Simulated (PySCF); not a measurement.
**C6H8OSe: a tour of settings**

Which settings matter for C6H8OSe (`O=C[C@H]1CC=C[Se]C1`), and how do bad ones show?

The runs use PySCF 2.14.0, with density-fitted response routines of our own; the level of theory stands in each step. All values are computed, except where a source is named. Atoms count from 0, in the outputs and in this text.

## 1. The starting structure

16 atoms, charge 0, multiplicity 1; geometry from: GFN2-xTB.

Bonds of the start (Å): O0–C1 1.20, C1–C2 1.51, C2–C3 1.53, C3–C4 1.50, C4–C5 1.33, C5–Se6 1.88, Se6–C7 1.97, C7–C2 1.52, C1–H8 1.11, C2–H9 1.10, C3–H10 1.09, C3–H11 1.10, C4–H12 1.08, C5–H13 1.08, C7–H14 1.09, C7–H15 1.09.

## 2. Indirect couplings: HSE06/3-21G in acetonitrile

Job settings and geometry (Å):

```
{"job": {"kind": "j", "xc": "HSE06", "basis": "3-21G", "solvent": "acetonitrile"}, "charge": 0, "multiplicity": 1}
O     -1.051309     1.998668     0.964918
C     -1.045161     1.404358    -0.072655
C     -0.984164    -0.097246    -0.209808
C      0.159113    -0.475434    -1.159733
C      1.507331    -0.079104    -0.633854
C      1.832964     0.096113     0.642270
Se     0.706255    -0.112615     2.135495
C     -0.862445    -0.767750     1.147685
H     -1.087607     1.934609    -1.043946
H     -1.930836    -0.408429    -0.673079
H     -0.001378     0.009812    -2.126165
H      0.139069    -1.556656    -1.333002
H      2.272122     0.056648    -1.387417
H      2.832969     0.395074     0.923772
H     -0.767135    -1.850056     1.041870
H     -1.727386    -0.539047     1.772239
```

With the program's defaults for keys left out, this is: HSE06/3-21G indirect spin-spin coupling, non-relativistic, IEF-PCM acetonitrile.

Command:

```
$ OMP_NUM_THREADS=1 python probes_run.py task.json out
```

One launch serves the whole session: the jobs run in the order shown.

Standard output:

```text
coarse grid: 63368 points
cycle   1  E = -2696.4169911341  dE = -1.195e+00  |g| = 7.048e-01  |ddm| = 4.286e+00
cycle   2  E = -2696.1466417609  dE =  2.703e-01  |g| = 1.374e+00  |ddm| = 2.130e+00
cycle   3  E = -2696.5171358170  dE = -3.705e-01  |g| = 1.181e-01  |ddm| = 1.596e+00
cycle   4  E = -2696.5202317688  dE = -3.096e-03  |g| = 4.583e-02  |ddm| = 2.138e-01
cycle   5  E = -2696.5207148634  dE = -4.831e-04  |g| = 1.520e-02  |ddm| = 8.004e-02
cycle   6  E = -2696.5207784816  dE = -6.362e-05  |g| = 4.479e-03  |ddm| = 2.252e-02
cycle   7  E = -2696.5207829954  dE = -4.514e-06  |g| = 1.355e-03  |ddm| = 5.205e-03
final grid: 134512 points
cycle   8  E = -2696.5206537700  dE =  5.785e-07  |g| = 2.375e-03  |ddm| = 5.027e-03
cycle   9  E = -2696.5206505581  dE =  3.212e-06  |g| = 4.549e-03  |ddm| = 6.931e-03
cycle  10  E = -2696.5206549919  dE = -4.434e-06  |g| = 2.866e-04  |ddm| = 4.465e-03
cycle  11  E = -2696.5206550180  dE = -2.610e-08  |g| = 5.998e-05  |ddm| = 3.339e-04
cycle  12  E = -2696.5206550130  dE =  4.936e-09  |g| = 9.352e-06  |ddm| = 8.045e-05
cycle  13  E = -2696.5206550131  dE = -3.638e-11  |g| = 3.440e-06  |ddm| = 1.554e-05
converged SCF energy = -2696.5206550131

Indirect spin-spin couplings (Hz)
  i      j    bonds     total        FC       PSO       DSO        SD
  0 O    1 C    1     23.681     7.935    15.886    -0.140         -
  0 O    2 C    2      0.103    -1.603     1.709    -0.003         -
  0 O    3 C    3     -0.812    -0.846     0.009     0.025         -
  0 O    7 C    3     -0.927    -1.018     0.130    -0.039         -
  0 O    8 H    2      0.487    -3.037     3.262     0.262         -
  0 O    9 H    3     -1.690    -2.183     0.329     0.164         -
  0 O   10 H    4      0.569     0.135     0.303     0.131         -
  0 O   14 H    4      0.387     0.186     0.004     0.198         -
  1 C    2 C    1     30.470    31.581    -1.463     0.352         -
  1 C    3 C    2     -1.122    -1.108    -0.111     0.097         -
  1 C    4 C    3      0.633     0.502     0.047     0.084         -
  1 C    7 C    2     -1.931    -1.939    -0.093     0.101         -
  1 C    8 H    1    123.238   122.709    -0.776     1.305         -
  1 C    9 H    2     -5.011    -5.133    -0.115     0.237         -
  1 C   10 H    3      2.269     2.179    -0.215     0.305         -
  1 C   11 H    3      6.840     6.939     0.169    -0.267         -
  1 C   12 H    4     -0.206    -0.224     0.088    -0.071         -
  1 C   14 H    3      5.596     5.765     0.131    -0.299         -
  1 C   15 H    3      1.060     1.062    -0.191     0.190         -
  2 C    3 C    1     30.317    30.166    -0.160     0.311         -
  2 C    4 C    2     -2.278    -2.242    -0.119     0.083         -
  2 C    5 C    3      4.023     4.116    -0.164     0.072         -
  2 C    7 C    1     30.153    30.323    -0.532     0.362         -
  2 C    8 H    2     17.866    18.018    -0.232     0.079         -
  2 C    9 H    1    108.833   106.559     0.911     1.363         -
  2 C   10 H    2     -2.811    -3.011     0.070     0.131         -
  2 C   11 H    2     -3.829    -4.072     0.088     0.155         -
  2 C   12 H    3      3.416     3.581     0.113    -0.278         -
  2 C   13 H    4     -0.894    -0.632     0.066    -0.328         -
  2 C   14 H    2     -1.937    -2.183     0.040     0.206         -
  2 C   15 H    2     -3.438    -3.654     0.002     0.213         -
  3 C    4 C    1     37.119    37.469    -0.635     0.284         -
  3 C    5 C    2     -3.483    -3.231    -0.296     0.044         -
  3 C    7 C    2     -1.405    -1.427    -0.067     0.089         -
  3 C    8 H    3      0.846     0.664    -0.030     0.212         -
  3 C    9 H    2     -5.350    -5.530     0.090     0.090         -
  3 C   10 H    1    105.726   103.711     0.915     1.100         -
  3 C   11 H    1    107.208   105.176     0.909     1.123         -
  3 C   12 H    2      0.858     0.920     0.017    -0.079         -
  3 C   13 H    3      6.100     6.424     0.036    -0.360         -
  3 C   14 H    3      1.911     1.678    -0.014     0.247         -
  3 C   15 H    3      4.299     4.451     0.156    -0.309         -
  4 C    5 C    1     59.880    65.632    -6.072     0.320         -
  4 C    7 C    3      2.850     2.911    -0.110     0.048         -
  4 C    9 H    3      4.630     4.814     0.130    -0.314         -
  4 C   10 H    2     -6.840    -6.844    -0.064     0.068         -
  4 C   11 H    2     -9.081    -9.272     0.109     0.082         -
  4 C   12 H    1    119.375   117.848     0.418     1.109         -
  4 C   13 H    2     -5.843    -4.500    -1.143    -0.200         -
  4 C   14 H    4      0.283     0.300    -0.062     0.044         -
  4 C   15 H    4     -0.914    -0.562     0.009    -0.360         -
  5 C    7 C    2     -0.728    -0.711    -0.030     0.013         -
  5 C    9 H    4     -0.451    -0.191     0.057    -0.317         -
  5 C   10 H    3      5.691     5.850     0.101    -0.260         -
  5 C   11 H    3      7.535     7.623    -0.028    -0.060         -
  5 C   12 H    2     -2.705    -1.437    -1.143    -0.125         -
  5 C   13 H    1    125.832   124.239     0.140     1.453         -
  5 C   14 H    3     -0.331    -0.199    -0.060    -0.073         -
  5 C   15 H    3      2.740     3.254     0.054    -0.568         -
  7 C    8 H    3      1.790     1.917     0.165    -0.292         -
  7 C    9 H    2     -2.242    -2.550     0.100     0.209         -
  7 C   10 H    3      6.076     6.184     0.162    -0.270         -
  7 C   11 H    3      1.879     1.651    -0.039     0.267         -
  7 C   12 H    4     -0.482    -0.291     0.111    -0.302         -
  7 C   13 H    3      3.154     3.619     0.112    -0.576         -
  7 C   14 H    1    114.053   111.984     0.634     1.435         -
  7 C   15 H    1    109.607   107.526     0.618     1.462         -
  8 H    9 H    3      0.353     0.243     0.066     0.044         -
  8 H   10 H    4      1.040    -0.136    -0.769     1.945         -
  8 H   11 H    4     -0.733    -0.213     0.671    -1.191         -
  8 H   13 H    6     -0.538    -0.012     0.306    -0.832         -
  8 H   14 H    4      0.343     1.168     0.776    -1.601         -
  8 H   15 H    4     -1.080    -0.333     0.560    -1.307         -
  9 H   10 H    3      2.691     2.446    -0.023     0.268         -
  9 H   11 H    3      4.205     3.936    -0.026     0.295         -
  9 H   12 H    4     -0.886    -0.149     0.771    -1.508         -
  9 H   13 H    5     -0.613     0.542     0.652    -1.807         -
  9 H   14 H    3      2.404     2.130     0.044     0.230         -
  9 H   15 H    3      3.609     3.147    -0.105     0.567         -
 10 H   11 H    2    -16.824   -16.251     0.959    -1.532         -
 10 H   12 H    3      6.025     5.737    -0.112     0.400         -
 10 H   13 H    4     -2.008    -1.159     0.532    -1.381         -
 10 H   14 H    4     -0.155     0.373     0.614    -1.141         -
 10 H   15 H    4      0.713     1.481     0.752    -1.520         -
 11 H   12 H    3      2.277     2.680     0.373    -0.776         -
 11 H   13 H    4     -4.176    -3.291     0.464    -1.349         -
 11 H   14 H    4      1.495     0.216    -0.759     2.038         -
 11 H   15 H    4     -0.432     0.116     0.525    -1.073         -
 12 H   13 H    3      9.400     9.528    -0.309     0.182         -
 12 H   14 H    5     -0.787    -0.152     0.432    -1.067         -
 12 H   15 H    5     -0.532     0.607     0.631    -1.771         -
 13 H   14 H    4     -1.788    -0.413     0.384    -1.759         -
 13 H   15 H    4     -1.260     0.711     0.584    -2.555         -
 14 H   15 H    2    -12.261   -12.176     0.843    -0.928         -
```

It took 11 s on 1 thread of AMD EPYC 9R45, shared host; peak memory 0.77 GiB.

This basis has no tight s functions, so the Fermi-contact terms are rough.

A choice of the couplings up to four bonds, sorted by the number of bonds; isotopes 13C, 1H, 17O:

| pair | bonds | J (Hz) | Fermi contact (Hz) | dihedral (°) |
| --- | --- | --- | --- | --- |
| C5–H13 | 1 | 125.8 | 124.2 | – |
| C1–H8 | 1 | 123.2 | 122.7 | – |
| C4–H12 | 1 | 119.4 | 117.8 | – |
| C7–H14 | 1 | 114.1 | 112.0 | – |
| C7–H15 | 1 | 109.6 | 107.5 | – |
| C2–H9 | 1 | 108.8 | 106.6 | – |
| C3–H11 | 1 | 107.2 | 105.2 | – |
| C3–H10 | 1 | 105.7 | 103.7 | – |
| C4–C5 | 1 | 59.9 | 65.6 | – |
| C2–H8 | 2 | 17.9 | 18.0 | – |
| H10–H11 | 2 | -16.8 | -16.3 | – |
| H14–H15 | 2 | -12.3 | -12.2 | – |
| C4–H11 | 2 | -9.1 | -9.3 | – |
| C4–H10 | 2 | -6.8 | -6.8 | – |
| C4–H13 | 2 | -5.8 | -4.5 | – |
| C3–H9 | 2 | -5.3 | -5.5 | – |
| C1–H9 | 2 | -5.0 | -5.1 | – |
| C2–H11 | 2 | -3.8 | -4.1 | – |
| H12–H13 | 3 | 9.4 | 9.5 | 2 |
| C5–H11 | 3 | 7.5 | 7.6 | -97 |
| C1–H11 | 3 | 6.8 | 6.9 | -175 |
| C3–H13 | 3 | 6.1 | 6.4 | -179 |
| C7–H10 | 3 | 6.1 | 6.2 | 178 |
| H10–H12 | 3 | 6.0 | 5.7 | -35 |
| C5–H10 | 3 | 5.7 | 5.8 | 146 |
| C1–H14 | 3 | 5.6 | 5.8 | -177 |
| C4–H9 | 3 | 4.6 | 4.8 | 179 |
| H11–H13 | 4 | -4.2 | -3.3 | – |
| H10–H13 | 4 | -2.0 | -1.2 | – |
| H13–H14 | 4 | -1.8 | -0.4 | – |
| H11–H14 | 4 | 1.5 | 0.2 | – |
| H13–H15 | 4 | -1.3 | 0.7 | – |
| H8–H15 | 4 | -1.1 | -0.3 | – |
| H8–H10 | 4 | 1.0 | -0.1 | – |

The spin-dipole term was not solved, so all couplings lack that part.

The response was solved for the nuclei of C, H alone, so couplings that need other nuclei can be missing.

Quadrupole couplings from the field gradients of the same density:

| atom | isotope | eQq/h (MHz) | η |
| --- | --- | --- | --- |
| O0 | 17O | 10.9 | 0.54 |

## 3. Spin-spin couplings: OPBE/def2-SVPD

Same as in step 2 but for these lines:

```diff
@@ -1,2 +1,2 @@
-{"job": {"kind": "j", "xc": "HSE06", "basis": "3-21G", "solvent": "acetonitrile"}, "charge": 0, "multiplicity": 1}
+{"job": {"kind": "j", "xc": "OPBE", "basis": "def2-SVPD", "scf": {"damp": 0.2}}, "charge": 0, "multiplicity": 1}
 O     -1.051309     1.998668     0.964918
```

With the program's defaults for keys left out, this is: OPBE/def2-SVPD indirect spin-spin coupling, non-relativistic, gas phase.

Standard output:

```text
damping 0.20 in the first 6 cycles
final grid: 134512 points
cycle   1  E = -2710.1132859717  dE =  6.514e-02  |g| = 8.051e-01  |ddm| = 7.772e+00
cycle   2  E = -2709.7349019266  dE =  3.784e-01  |g| = 1.560e+00  |ddm| = 4.834e+00
cycle   3  E = -2709.2346857190  dE =  5.002e-01  |g| = 2.200e+00  |ddm| = 6.002e+00
cycle   4  E = -2705.3470529282  dE =  3.888e+00  |g| = 3.705e+00  |ddm| = 6.449e+01
cycle   5  E = -2698.0911673443  dE =  7.256e+00  |g| = 6.397e+00  |ddm| = 6.532e+01
cycle   6  E = -2630.3131020074  dE =  6.778e+01  |g| = 1.353e+01  |ddm| = 7.306e+01
cycle   7  E = -2575.3546195412  dE =  5.496e+01  |g| = 1.898e+01  |ddm| = 1.126e+02
cycle   8  E = -2661.7081682751  dE = -8.635e+01  |g| = 9.444e+00  |ddm| = 9.880e+01
cycle   9  E = -2657.6847488895  dE =  4.023e+00  |g| = 9.541e+00  |ddm| = 6.295e+01
cycle  10  E = -2694.8486314093  dE = -3.716e+01  |g| = 5.552e+00  |ddm| = 5.241e+01
cycle  11  E = -2693.6590568303  dE =  1.190e+00  |g| = 6.856e+00  |ddm| = 4.298e+01
cycle  12  E = -2707.4704363584  dE = -1.381e+01  |g| = 2.785e+00  |ddm| = 1.582e+01
cycle  13  E = -2708.2245461950  dE = -7.541e-01  |g| = 2.033e+00  |ddm| = 6.503e+00
cycle  14  E = -2708.9840064194  dE = -7.595e-01  |g| = 1.995e+00  |ddm| = 8.518e+00
cycle  15  E = -2710.2173521782  dE = -1.233e+00  |g| = 4.025e-01  |ddm| = 5.215e+00
cycle  16  E = -2710.1909926320  dE =  2.636e-02  |g| = 5.533e-01  |ddm| = 1.678e+00
cycle  17  E = -2710.2573857498  dE = -6.639e-02  |g| = 1.391e-01  |ddm| = 1.091e+00
cycle  18  E = -2710.2614026635  dE = -4.017e-03  |g| = 6.404e-02  |ddm| = 3.140e-01
cycle  19  E = -2710.2622543276  dE = -8.517e-04  |g| = 2.439e-02  |ddm| = 1.702e-01
cycle  20  E = -2710.2623976622  dE = -1.433e-04  |g| = 1.149e-02  |ddm| = 7.585e-02
cycle  21  E = -2710.2624304924  dE = -3.283e-05  |g| = 3.112e-03  |ddm| = 2.772e-02
cycle  22  E = -2710.2624326244  dE = -2.132e-06  |g| = 1.248e-03  |ddm| = 1.001e-02
cycle  23  E = -2710.2624329839  dE = -3.595e-07  |g| = 5.017e-04  |ddm| = 3.823e-03
cycle  24  E = -2710.2624330397  dE = -5.576e-08  |g| = 2.119e-04  |ddm| = 1.488e-03
cycle  25  E = -2710.2624330506  dE = -1.093e-08  |g| = 9.303e-05  |ddm| = 6.523e-04
cycle  26  E = -2710.2624330495  dE =  1.130e-09  |g| = 1.215e-04  |ddm| = 3.695e-04
cycle  27  E = -2710.2624330529  dE = -3.387e-09  |g| = 7.627e-06  |ddm| = 2.049e-04
cycle  28  E = -2710.2624330529  dE = -7.276e-12  |g| = 3.268e-06  |ddm| = 3.210e-05
converged SCF energy = -2710.2624330529

Indirect spin-spin couplings (Hz)
  i      j    bonds     total        FC       PSO       DSO        SD
  0 O    1 C    1     19.626     3.112    16.610    -0.097         -
  0 O    2 C    2     -1.641    -3.336     1.690     0.005         -
  0 O    3 C    3     -1.981    -1.981    -0.027     0.028         -
  0 O    4 C    4     -0.193    -0.057    -0.141     0.005         -
  0 O    5 C    5     -0.209    -0.135    -0.063    -0.011         -
  0 O    7 C    3     -3.160    -3.250     0.127    -0.037         -
  0 O    8 H    2     -2.230    -5.495     2.949     0.316         -
  0 O    9 H    3     -3.504    -3.935     0.244     0.186         -
  0 O   10 H    4      0.578     0.167     0.266     0.145         -
  0 O   11 H    4     -0.332    -0.424    -0.122     0.213         -
  0 O   14 H    4      0.564     0.447    -0.089     0.207         -
  1 C    2 C    1     71.964    73.329    -1.719     0.354         -
  1 C    3 C    2     -2.640    -2.556    -0.184     0.100         -
  1 C    4 C    3      1.319     1.183     0.050     0.086         -
  1 C    5 C    4     -0.439    -0.482    -0.025     0.068         -
  1 C    7 C    2     -5.451    -5.440    -0.112     0.101         -
  1 C    8 H    1    187.702   187.614    -1.183     1.271         -
  1 C    9 H    2    -10.004   -10.018    -0.220     0.234         -
  1 C   10 H    3      2.784     2.813    -0.342     0.312         -
  1 C   11 H    3     10.747    10.771     0.244    -0.269         -
  1 C   12 H    4     -0.244    -0.291     0.118    -0.071         -
  1 C   13 H    5      0.164     0.201     0.138    -0.176         -
  1 C   14 H    3      9.164     9.226     0.243    -0.305         -
  1 C   15 H    3      1.584     1.605    -0.204     0.183         -
  2 C    3 C    1     56.938    56.995    -0.367     0.310         -
  2 C    4 C    2     -5.455    -5.377    -0.163     0.084         -
  2 C    5 C    3      9.852     9.979    -0.199     0.072         -
  2 C    7 C    1     64.470    64.879    -0.768     0.360         -
  2 C    8 H    2     25.040    25.289    -0.307     0.058         -
  2 C    9 H    1    142.267   140.302     0.654     1.312         -
  2 C   10 H    2     -5.987    -6.104     0.001     0.116         -
  2 C   11 H    2     -7.007    -7.139    -0.011     0.142         -
  2 C   12 H    3      5.614     5.713     0.186    -0.284         -
  2 C   13 H    4     -0.807    -0.633     0.158    -0.332         -
  2 C   14 H    2     -4.544    -4.722    -0.015     0.192         -
  2 C   15 H    2     -5.861    -6.023    -0.036     0.198         -
  3 C    4 C    1     78.450    78.972    -0.804     0.282         -
  3 C    5 C    2     -4.618    -4.361    -0.299     0.042         -
  3 C    7 C    2     -3.097    -3.059    -0.127     0.090         -
  3 C    8 H    3      0.667     0.557    -0.097     0.207         -
  3 C    9 H    2     -8.559    -8.637     0.001     0.077         -
  3 C   10 H    1    145.450   143.761     0.647     1.042         -
  3 C   11 H    1    147.607   145.933     0.608     1.066         -
  3 C   12 H    2      1.705     1.805    -0.001    -0.099         -
  3 C   13 H    3     10.358    10.548     0.179    -0.369         -
  3 C   14 H    3      2.542     2.355    -0.058     0.246         -
  3 C   15 H    3      6.706     6.776     0.245    -0.315         -
  4 C    5 C    1    166.235   173.051    -7.127     0.311         -
  4 C    7 C    3      6.902     6.985    -0.131     0.049         -
  4 C    9 H    3      8.165     8.273     0.212    -0.320         -
  4 C   10 H    2    -11.364   -11.307    -0.111     0.055         -
  4 C   11 H    2    -13.045   -13.171     0.055     0.070         -
  4 C   12 H    1    184.130   182.725     0.351     1.054         -
  4 C   13 H    2     -4.064    -2.818    -1.021    -0.225         -
  4 C   14 H    4      0.380     0.372    -0.034     0.042         -
  4 C   15 H    4     -0.925    -0.672     0.114    -0.366         -
  5 C    7 C    2     -3.324    -3.268    -0.069     0.013         -
  5 C    8 H    5      0.275     0.216     0.094    -0.034         -
  5 C    9 H    4     -0.183    -0.014     0.155    -0.323         -
  5 C   10 H    3      8.355     8.382     0.242    -0.269         -
  5 C   11 H    3      8.178     8.184     0.061    -0.067         -
  5 C   12 H    2     -0.815     0.408    -1.069    -0.154         -
  5 C   13 H    1    200.032   198.775    -0.127     1.384         -
  5 C   14 H    3     -0.298    -0.171    -0.050    -0.077         -
  5 C   15 H    3      4.712     5.136     0.152    -0.576         -
  7 C    8 H    3      2.757     2.798     0.259    -0.300         -
  7 C    9 H    2     -4.478    -4.711     0.040     0.193         -
  7 C   10 H    3      9.404     9.435     0.246    -0.277         -
  7 C   11 H    3      2.541     2.355    -0.078     0.264         -
  7 C   12 H    4     -0.246    -0.137     0.198    -0.307         -
  7 C   13 H    3      5.309     5.686     0.206    -0.583         -
  7 C   14 H    1    162.858   161.137     0.351     1.371         -
  7 C   15 H    1    158.922   157.219     0.311     1.392         -
  8 H    9 H    3     -0.188    -0.350     0.185    -0.023         -
  8 H   10 H    4      0.453    -0.196    -1.295     1.944         -
  8 H   11 H    4     -0.503    -0.280     1.008    -1.231         -
  8 H   13 H    6     -0.250    -0.029     0.631    -0.852         -
  8 H   14 H    4      0.721     1.085     1.274    -1.638         -
  8 H   15 H    4     -0.549    -0.268     1.064    -1.345         -
  9 H   10 H    3      2.395     2.164     0.021     0.211         -
  9 H   11 H    3      3.918     3.663     0.015     0.240         -
  9 H   12 H    4     -0.582    -0.243     1.202    -1.540         -
  9 H   14 H    3      2.402     2.012     0.213     0.178         -
  9 H   15 H    3      3.263     2.753    -0.008     0.519         -
 10 H   11 H    2    -16.807   -16.694     1.595    -1.708         -
 10 H   12 H    3      5.521     5.235    -0.055     0.341         -
 10 H   13 H    4     -1.386    -1.071     1.097    -1.412         -
 10 H   14 H    4      0.396     0.551     1.019    -1.174         -
 10 H   15 H    4      1.266     1.584     1.234    -1.552         -
 11 H   12 H    3      2.110     2.192     0.757    -0.839         -
 11 H   13 H    4     -3.414    -3.067     1.031    -1.379         -
 11 H   14 H    4      1.258     0.388    -1.175     2.046         -
 12 H   13 H    3      8.963     8.807     0.040     0.116         -
 12 H   14 H    5     -0.479    -0.194     0.804    -1.089         -
 13 H   14 H    4     -1.435    -0.486     0.837    -1.785         -
 13 H   15 H    4     -0.889     0.560     1.137    -2.585         -
 14 H   15 H    2    -12.862   -13.435     1.678    -1.105         -
```

It took 70 s on 1 thread of AMD EPYC 9R45, shared host; peak memory 0.78 GiB.

This basis has no tight s functions, so the Fermi-contact terms are rough.

Key values: J(C5,H13) 200.0 Hz, J(C1,H8) 187.7 Hz, J(C4,H12) 184.1 Hz.

## 4. TDDFT and polarisability: SCAN/6-31++G**

Same as in step 3 but for these lines:

```diff
@@ -1,2 +1,2 @@
-{"job": {"kind": "j", "xc": "OPBE", "basis": "def2-SVPD", "scf": {"damp": 0.2}}, "charge": 0, "multiplicity": 1}
+{"job": {"kind": "uv", "xc": "SCAN", "basis": "6-31++G**", "nstates": 12, "ntriplets": 0, "tda": false, "scf": {"conv": 0.1, "max_cycle": 54}, "max_iter": 2}, "charge": 0, "multiplicity": 1}
 O     -1.051309     1.998668     0.964918
```

Level: SCAN/6-31++G**.

Standard output:

```text
KeyError: 'Element se (Z=34) not found in basis 6-31++G** version 1'
```

Wall time 0.01 s (1 thread of AMD EPYC 9R45, shared host).

Diagnosis: The basis 6-31++G** has no functions for an element of the molecule, so the input was refused before any integral. Cure: choose a basis that covers all elements.

[end of part 1 of 2]
